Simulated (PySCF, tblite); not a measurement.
# CH₄BrNSi: bond homolysis, part 3 of 4

tblite 0.8.0 and PySCF 2.14.0. Atoms count from 0. Earlier steps stand in the parts before.

## (20) Relaxing the molecule at PBE0-D3(BJ)/def2-SVPD

This step treats CH₃BrNSi radical, labelled `[CH]=N[SiH2]Br` (the label fixes atoms and charge, not where charge and spin sit).

The job: settings as JSON, then the geometry in Å.

```
{"job": {"xc": "PBE0", "basis": "def2-SVPD", "d3": "d3bj", "grid": 1, "kind": "geom"}, "charge": 0, "multiplicity": 2}
C      1.555292    -0.269875     0.581446
N      0.388342     0.076830     0.528679
Si    -1.103061     0.006595    -0.311636
Br    -1.520742     2.141556    -0.743722
H      2.256582     0.013900     1.351784
H     -1.168597    -0.667505    -1.598696
H     -2.047212    -0.448460     0.691701
```

What it wrote:

```text
step   0  E = -2957.29446327  max force = 0.015533
step   1  E = -2957.29780691  max force = 0.004454
step   2  E = -2957.29829520  max force = 0.001634
step   3  E = -2957.29857092  max force = 0.001177
step   4  E = -2957.29862395  max force = 0.000651
step   5  E = -2957.29863491  max force = 0.000177
optimisation converged
```

Run time: 37 s. Hardware: 1 thread of AMD EPYC 9R45, shared host.

Step by step:

| step | energy from step 0 (eV) | largest force component (eV/Å) |
| --- | --- | --- |
| 0 | 0.0000 | 0.7987 |
| 1 | -0.0910 | 0.2290 |
| 2 | -0.1043 | 0.0840 |
| 3 | -0.1118 | 0.0605 |
| 4 | -0.1132 | 0.0335 |
| 5 | -0.1135 | 0.0091 |

Close pairs (by a distance rule), those that changed most:

| bond | before (Å) | after (Å) | change (Å) |
| --- | --- | --- | --- |
| N1–Si2 | 1.713 | 1.753 | +0.040 |
| Si2–H5 | 1.454 | 1.487 | +0.033 |
| Si2–H6 | 1.451 | 1.482 | +0.032 |
| C0–H4 | 1.080 | 1.109 | +0.029 |
| C0–N1 | 1.219 | 1.229 | +0.010 |
| Si2–Br3 | 2.218 | 2.221 | +0.003 |

The final coordinates are the input of the step that follows.

| at the end point | value |
| --- | --- |
| point group (found at 0.08 Å tolerance) | C1 |
| rotational constants (GHz, main isotopes) | 11.329, 1.612, 1.455 |
| dipole moment (D) | 1.36 |
| ⟨S²⟩ | 0.754 |

## (21) Single point (CH₃BrNSi radical, [CH]=N[SiH2]Br): PBE0-D3(BJ)/def2-TZVP

Geometry: PBE0-D3(BJ)/def2-SVPD.

The job: settings as JSON, then the geometry in Å.

```
{"job": {"kind": "sp", "xc": "PBE0", "basis": "def2-TZVP", "d3": "d3bj", "grid": 2}, "charge": 0, "multiplicity": 2}
C      1.505270    -0.209537     0.577553
N      0.367011     0.245043     0.667370
Si    -1.102723     0.040446    -0.265659
Br    -1.746167     2.063214    -0.919631
H      2.355154     0.013352     1.254443
H     -0.908540    -0.795857    -1.479832
H     -2.134402    -0.505571     0.648219
```

What it wrote:

```text
coarse grid: 31464 points
cycle   1  E = -2957.7854205193  dE = -7.672e-01  |g| = 2.760e-01  |ddm| = 1.640e+00
cycle   2  E = -2957.7650707217  dE =  2.035e-02  |g| = 3.322e-01  |ddm| = 3.484e-01
cycle   3  E = -2957.8043971181  dE = -3.933e-02  |g| = 1.273e-01  |ddm| = 2.365e-01
cycle   4  E = -2957.8108666568  dE = -6.470e-03  |g| = 2.240e-02  |ddm| = 7.400e-02
cycle   5  E = -2957.8111371238  dE = -2.705e-04  |g| = 1.056e-02  |ddm| = 2.345e-02
cycle   6  E = -2957.8112027046  dE = -6.558e-05  |g| = 1.994e-03  |ddm| = 1.146e-02
cycle   7  E = -2957.8112089101  dE = -6.206e-06  |g| = 1.137e-03  |ddm| = 3.803e-03
final grid: 63320 points
cycle   8  E = -2957.8112132108  dE = -1.626e-06  |g| = 1.138e-03  |ddm| = 2.366e-03
cycle   9  E = -2957.8112133717  dE = -1.608e-07  |g| = 1.575e-03  |ddm| = 1.978e-03
cycle  10  E = -2957.8112143132  dE = -9.416e-07  |g| = 4.411e-04  |ddm| = 1.071e-03
cycle  11  E = -2957.8112144803  dE = -1.670e-07  |g| = 2.706e-04  |ddm| = 3.801e-04
cycle  12  E = -2957.8112146916  dE = -2.113e-07  |g| = 7.062e-05  |ddm| = 8.786e-04
cycle  13  E = -2957.8112146971  dE = -5.490e-09  |g| = 2.686e-05  |ddm| = 1.094e-04
converged SCF energy = -2957.8112146971
```

It took 8.2 s on 1 thread of AMD EPYC 9R45, shared host; peak memory 0.64 GiB.

## (22) Optimising the geometry with GFN2-xTB

This step treats CH₄NSi radical, labelled `C=N[SiH2]` (the label fixes atoms and charge, not where charge and spin sit).

The job: settings as JSON, then the geometry in Å.

```
{"job": {"kind": "relax", "xc": "GFN2-xTB", "basis": "xTB"}, "charge": 0, "multiplicity": 2}
C      1.482500    -0.283700     0.468700
N      0.338800     0.229900     0.769600
Si    -1.066500     0.086400    -0.202000
H      1.652100    -0.819000    -0.488100
H      2.329800    -0.178500     1.159600
H     -0.862000    -0.696500    -1.461300
H     -2.182600    -0.469000     0.602100
```

What it wrote:

```text
step      E/eV     max force
  0    -238.15890    1.176
  1    -238.20488    0.882
  2    -238.25848    0.604
  3    -238.27232    0.418
  4    -238.30460    0.602
  5    -238.36031    0.851
  6    -238.40723    0.998
  7    -238.43337    0.781
  8    -238.48070    0.574
  9    -238.50298    0.621
 10    -238.52382    0.544
 11    -238.53462    0.388
 12    -238.54579    0.297
 13    -238.56409    0.426
 14    -238.57289    0.311
 15    -238.58045    0.183
 16    -238.58402    0.190
 17    -238.58819    0.212
 18    -238.59267    0.230
 19    -238.59706    0.251
 20    -238.60075    0.249
 21    -238.60469    0.214
 22    -238.60913    0.198
 23    -238.61424    0.206
 24    -238.61827    0.150
 25    -238.62001    0.118
 26    -238.62068    0.085
 27    -238.62130    0.080
 28    -238.62176    0.056
 29    -238.62198    0.034
 30    -238.62207    0.025
 31    -238.62214    0.030
 32    -238.62226    0.038
 33    -238.62249    0.048
 34    -238.62284    0.062
 35    -238.62318    0.056
 36    -238.62340    0.037
 37    -238.62354    0.039
 38    -238.62368    0.035
 39    -238.62385    0.037
 40    -238.62400    0.033
 41    -238.62409    0.026
 42    -238.62414    0.025
 43    -238.62419    0.030
 44    -238.62426    0.026
 45    -238.62430    0.014
 46    -238.62431    0.005
```

The steps of the relaxation: (not every step is listed)

| step | energy from step 0 (eV) | largest force (eV/Å) |
| --- | --- | --- |
| 0 | 0.0000 | 1.1760 |
| 1 | -0.0460 | 0.8825 |
| 2 | -0.0996 | 0.6041 |
| 3 | -0.1134 | 0.4179 |
| 4 | -0.1457 | 0.6019 |
| 5 | -0.2014 | 0.8507 |
| 6 | -0.2483 | 0.9981 |
| 7 | -0.2745 | 0.7808 |
| 8 | -0.3218 | 0.5745 |
| 11 | -0.3757 | 0.3880 |
| 14 | -0.4140 | 0.3108 |
| 17 | -0.4293 | 0.2123 |
| 20 | -0.4419 | 0.2486 |
| 23 | -0.4553 | 0.2062 |
| 26 | -0.4618 | 0.0855 |
| 29 | -0.4631 | 0.0343 |
| 32 | -0.4634 | 0.0384 |
| 35 | -0.4643 | 0.0565 |
| 38 | -0.4648 | 0.0355 |
| 41 | -0.4652 | 0.0261 |
| 42 | -0.4652 | 0.0246 |
| 43 | -0.4653 | 0.0299 |
| 44 | -0.4654 | 0.0256 |
| 45 | -0.4654 | 0.0140 |
| 46 | -0.4654 | 0.0054 |

Distances of close pairs at the start and the end, largest changes first:

| bond | before (Å) | after (Å) | change (Å) |
| --- | --- | --- | --- |
| N1–Si2 | 1.714 | 1.642 | -0.073 |
| Si2–H5 | 1.497 | 1.458 | -0.039 |
| Si2–H6 | 1.483 | 1.446 | -0.038 |
| C0–H3 | 1.109 | 1.083 | -0.026 |
| C0–H4 | 1.098 | 1.080 | -0.019 |
| C0–N1 | 1.289 | 1.298 | +0.009 |

The final coordinates are the input of the step that follows.

## (23) Infrared spectrum with GFN2-xTB

The job: settings as JSON, then the geometry in Å.

```
{"job": {"kind": "ir", "xc": "GFN2-xTB", "basis": "xTB"}, "charge": 0, "multiplicity": 2}
C      1.623620    -0.294340     0.483454
N      0.339351    -0.167507     0.622468
Si    -1.067138    -0.311876    -0.211746
H      2.117250    -0.592251    -0.433791
H      2.244964    -0.087889     1.341955
H     -1.371401    -0.686650    -1.587495
H     -2.194593     0.010206     0.633740
```

What it wrote:

```text
mode    cm-1     km/mol
  1     250.7      9.50
  2     263.5      0.35
  3     369.4      4.83
  4     451.6     12.54
  5     528.3    115.95
  6     719.0     25.36
  7     791.1     78.78
  8     939.8     74.33
  9    1102.3     16.24
 10    1433.0      8.97
 11    1501.1     87.64
 12    2295.2    355.02
 13    2419.9    209.96
 14    2988.5     62.70
 15    3055.3     28.73
ZPE 114.295  H(298)-E 129.538  G(298)-E 44.013 kJ/mol  S 286.85 J/(mol K)
```

Hardware: 1 thread of AMD EPYC 9R45, shared host.

The strongest bands and the atoms that carry them (share of the mass-weighted mode):

| cm⁻¹ | km/mol | atoms |
| --- | --- | --- |
| 528 | 116.0 | H5 40 %, H6 39 %, Si2 12 % |
| 791 | 78.8 | H6 50 %, H5 45 % |
| 940 | 74.3 | Si2 41 %, C0 25 %, N1 18 %, H4 13 % |
| 1501 | 87.6 | N1 54 %, C0 39 % |
| 2295 | 355.0 | H5 94 % |
| 2420 | 210.0 | H6 95 % |
| 2988 | 62.7 | H3 93 % |
| 3055 | 28.7 | H4 93 % |

## (24) Geometry optimisation at PBE0-D3(BJ)/def2-SVPD

This step treats CH4NSi radical, labelled `C=N[SiH2]` (the label fixes atoms and charge, not where charge and spin sit).

Settings changed since step 23:

```diff
@@ -1,2 +1,2 @@
-{"job": {"kind": "ir", "xc": "GFN2-xTB", "basis": "xTB"}, "charge": 0, "multiplicity": 2}
+{"job": {"xc": "PBE0", "basis": "def2-SVPD", "d3": "d3bj", "grid": 1, "kind": "geom"}, "charge": 0, "multiplicity": 2}
 C      1.623620    -0.294340     0.483454
```

What it wrote:

```text
step   0  E = -384.28651041  max force = 0.034213
step   1  E = -384.29013279  max force = 0.007570
step   2  E = -384.29032647  max force = 0.006831
step   3  E = -384.28999368  max force = 0.007084
step   4  E = -384.29069588  max force = 0.001781
step   5  E = -384.29074955  max force = 0.000824
step   6  E = -384.29085524  max force = 0.002717
step   7  E = -384.29121858  max force = 0.005553
step   8  E = -384.29237000  max force = 0.008957
step   9  E = -384.29447214  max force = 0.011843
step  10  E = -384.27016023  max force = 0.077444
step  11  E = -384.29628663  max force = 0.008470
step  12  E = -384.29659806  max force = 0.003990
step  13  E = -384.29672345  max force = 0.002881
step  14  E = -384.29675981  max force = 0.001470
step  15  E = -384.29679788  max force = 0.000492
step  16  E = -384.29681165  max force = 0.000428
optimisation converged
```

Wall time 36 s (1 thread of AMD EPYC 9R45, shared host).

Along the way: (the energy doesn't fall at every step)

| step | energy from step 0 (eV) | largest force component (eV/Å) |
| --- | --- | --- |
| 0 | 0.0000 | 1.7593 |
| 1 | -0.0986 | 0.3893 |
| 2 | -0.1038 | 0.3513 |
| 3 | -0.0948 | 0.3643 |
| 4 | -0.1139 | 0.0916 |
| 5 | -0.1154 | 0.0424 |
| 6 | -0.1182 | 0.1397 |
| 7 | -0.1281 | 0.2855 |
| 8 | -0.1594 | 0.4606 |
| 9 | -0.2166 | 0.6090 |
| 10 | 0.4449 | 3.9823 |
| 11 | -0.2660 | 0.4355 |
| 12 | -0.2745 | 0.2052 |
| 13 | -0.2779 | 0.1481 |
| 14 | -0.2789 | 0.0756 |
| 15 | -0.2799 | 0.0253 |
| 16 | -0.2803 | 0.0220 |

Distances of close pairs at the start and the end, largest changes first:

| bond | before (Å) | after (Å) | change (Å) |
| --- | --- | --- | --- |
| N1–Si2 | 1.642 | 1.737 | +0.096 |
| Si2–H5 | 1.458 | 1.502 | +0.044 |
| Si2–H6 | 1.446 | 1.488 | +0.042 |
| C0–N1 | 1.298 | 1.269 | -0.029 |
| C0–H3 | 1.083 | 1.109 | +0.025 |
| C0–H4 | 1.080 | 1.103 | +0.023 |

The final coordinates are the input of the step that follows.

| at the end point | value |
| --- | --- |
| point group (found at 0.08 Å tolerance) | C1 |
| rotational constants (GHz, main isotopes) | 52.522, 6.005, 5.472 |
| dipole moment (D) | 1.39 |
| ⟨S²⟩ | 0.760 |

## (25) Single point (CH4NSi radical): PBE0-D3(BJ)/def2-TZVP

Geometry: PBE0-D3(BJ)/def2-SVPD.

The job: settings as JSON, then the geometry in Å.

```
{"job": {"kind": "sp", "xc": "PBE0", "basis": "def2-TZVP", "d3": "d3bj", "grid": 2}, "charge": 0, "multiplicity": 2}
C      1.536551    -0.320597     0.404293
N      0.382980     0.043522     0.787525
Si    -1.075179     0.090078    -0.155895
H      1.756886    -0.730479    -0.601935
H      2.397474    -0.244003     1.088973
H     -1.058092    -0.766600    -1.389796
H     -2.246917    -0.194393     0.715589
```

What it wrote:

```text
coarse grid: 6256 points
cycle   1  E = -384.4634973171  dE =  1.170e-01  |g| = 2.690e-01  |ddm| = 1.403e+00
cycle   2  E = -384.3956690690  dE =  6.783e-02  |g| = 4.765e-01  |ddm| = 5.840e-01
cycle   3  E = -384.5021520333  dE = -1.065e-01  |g| = 4.444e-02  |ddm| = 3.897e-01
cycle   4  E = -384.5028609673  dE = -7.089e-04  |g| = 3.006e-02  |ddm| = 4.824e-02
cycle   5  E = -384.5033982694  dE = -5.373e-04  |g| = 5.699e-03  |ddm| = 2.843e-02
cycle   6  E = -384.5034295665  dE = -3.130e-05  |g| = 1.709e-03  |ddm| = 8.213e-03
cycle   7  E = -384.5034336884  dE = -4.122e-06  |g| = 5.954e-04  |ddm| = 3.375e-03
final grid: 55616 points
cycle   8  E = -384.4980433689  dE = -1.482e-05  |g| = 3.326e-03  |ddm| = 1.272e-02
cycle   9  E = -384.4980384917  dE =  4.877e-06  |g| = 4.628e-03  |ddm| = 5.834e-03
cycle  10  E = -384.4980482776  dE = -9.786e-06  |g| = 7.105e-04  |ddm| = 3.569e-03
cycle  11  E = -384.4980485061  dE = -2.285e-07  |g| = 2.335e-04  |ddm| = 4.810e-04
cycle  12  E = -384.4980485658  dE = -5.978e-08  |g| = 8.936e-05  |ddm| = 2.625e-04
cycle  13  E = -384.4980485996  dE = -3.380e-08  |g| = 3.729e-05  |ddm| = 2.705e-04
cycle  14  E = -384.4980486067  dE = -7.115e-09  |g| = 1.007e-05  |ddm| = 1.792e-04
converged SCF energy = -384.4980486067
```

Run time: 3 s. Hardware: 1 thread of AMD EPYC 9R45, shared host.

## (26) Bond homolysis: PBE0-D3(BJ)/def2-TZVP

This step combines the energies above: geometries from PBE0-D3(BJ)/def2-SVPD, zero-point and thermal terms from GFN2-xTB.

The job: settings as JSON, then the geometry in Å.

```
{"job": {"kind": "bd", "cap": 8, "geom": {"xc": "PBE0", "basis": "def2-SVPD", "d3": "d3bj", "grid": 1}, "level": {"xc": "PBE0", "basis": "def2-TZVP", "d3": "d3bj"}}, "charge": 0, "multiplicity": 1}
C      1.466229    -0.277630     0.474017
N      0.349483     0.221289     0.792592
Si    -1.083924     0.094056    -0.205152
Br    -1.676868     2.149769    -0.816516
H      1.654581    -0.833579    -0.467487
H      2.333020    -0.174707     1.148221
H     -0.851005    -0.694748    -1.452513
H     -2.182998    -0.474797     0.613061
```

Output (the driver's rows laid out field by field):

```text
homolysis bond by bond, PBE0-D3(BJ)/def2-TZVP // PBE0-D3(BJ)/def2-SVPD

row 1
  atoms                   1 2
  elements                N Si
  length                  1.7511
  fragments               formula CH2N, charge 0, multiplicity 2, smiles C=[N], kept yes, pieces 1, point_group C2v, largest_spin N 0.975; formula BrH2Si, charge 0, multiplicity 2, smiles [SiH2]Br, kept yes, pieces 1, point_group Cs, largest_spin Si 0.869
  electronic              345.1
  zero_kelvin             325.89
  enthalpy                329.89
  free_energy             279.03

row 2
  atoms                   2 6
  elements                Si H
  length                  1.4941
  fragments               formula CH3BrNSi, charge 0, multiplicity 2, smiles C=N[SiH]Br, kept yes, pieces 1, point_group C1, largest_spin Si 0.796; formula H, charge 0, multiplicity 2, smiles [H], kept yes, pieces 1
  electronic              381.06
  zero_kelvin             355.71
  enthalpy                362.16
  free_energy             325.65

row 3
  atoms                   0 4
  elements                C H
  length                  1.1095
  fragments               formula CH3BrNSi, charge 0, multiplicity 2, smiles [CH]=N[SiH2]Br, kept yes, pieces 1, point_group C1, largest_spin C 0.662; formula H, charge 0, multiplicity 2, smiles [H], kept yes, pieces 1
  electronic              400.14
  zero_kelvin             367.47
  enthalpy                373.64
  free_energy             337.99

row 4
  atoms                   2 3
  elements                Si Br
  length                  2.2252
  fragments               formula CH4NSi, charge 0, multiplicity 2, smiles C=N[SiH2], kept yes, pieces 1, point_group C1, largest_spin Si 0.893; formula Br, charge 0, multiplicity 2, smiles [Br], kept yes, pieces 1
  electronic              406.23
  zero_kelvin             396.78
  enthalpy                399.99
  free_energy             359.52
```

It took 4.4 min on 1 thread of AMD EPYC 9R45, shared host.

Some single points behind these values are not shown above.

Dissociation energies (kJ/mol, gas phase, 298 K for the thermal columns):

| bond | fragments | electronic | enthalpy | free energy |
| --- | --- | --- | --- | --- |
| N1–Si2 | C=[N] + [SiH2]Br | 345.1 | 329.9 | 279.0 |
| Si2–H6 | C=N[SiH]Br + [H] | 381.1 | 362.2 | 325.6 |
| C0–H4 | [CH]=N[SiH2]Br + [H] | 400.1 | 373.6 | 338.0 |
| Si2–Br3 | C=N[SiH2] + [Br] | 406.2 | 400.0 | 359.5 |

## (27) Single point (CH4BrNSi): HF/def2-TZVPD

Geometry: PBE0-D3(BJ)/def2-SVPD.

The job: settings as JSON, then the geometry in Å.

```
{"job": {"kind": "sp", "xc": "HF", "basis": "def2-TZVPD", "grid": 1}, "charge": 0, "multiplicity": 1}
C      1.466229    -0.277630     0.474017
N      0.349483     0.221289     0.792592
Si    -1.083924     0.094056    -0.205152
Br    -1.676868     2.149769    -0.816516
H      1.654581    -0.833579    -0.467487
H      2.333020    -0.174707     1.148221
H     -0.851005    -0.694748    -1.452513
H     -2.182998    -0.474797     0.613061
```

What it wrote:

```text
final grid: 33936 points
cycle   1  E = -2956.0163955310  dE = -7.361e-01  |g| = 4.674e-01  |ddm| = 2.228e+00
cycle   2  E = -2956.0745415772  dE = -5.815e-02  |g| = 2.411e-01  |ddm| = 5.855e-01
cycle   3  E = -2956.0870908243  dE = -1.255e-02  |g| = 6.292e-02  |ddm| = 1.840e-01
cycle   4  E = -2956.0884285700  dE = -1.338e-03  |g| = 2.359e-02  |ddm| = 8.653e-02
cycle   5  E = -2956.0886237727  dE = -1.952e-04  |g| = 5.683e-03  |ddm| = 2.884e-02
cycle   6  E = -2956.0886496557  dE = -2.588e-05  |g| = 3.113e-03  |ddm| = 1.044e-02
cycle   7  E = -2956.0886560303  dE = -6.375e-06  |g| = 1.181e-03  |ddm| = 5.384e-03
cycle   8  E = -2956.0886570689  dE = -1.039e-06  |g| = 2.546e-04  |ddm| = 2.844e-03
cycle   9  E = -2956.0886571115  dE = -4.256e-08  |g| = 6.672e-05  |ddm| = 8.506e-04
cycle  10  E = -2956.0886571150  dE = -3.554e-09  |g| = 1.835e-05  |ddm| = 2.968e-04
converged SCF energy = -2956.0886571150
```

It took 2.5 s on 1 thread of AMD EPYC 9R45, shared host.

[end of part 3 of 4]
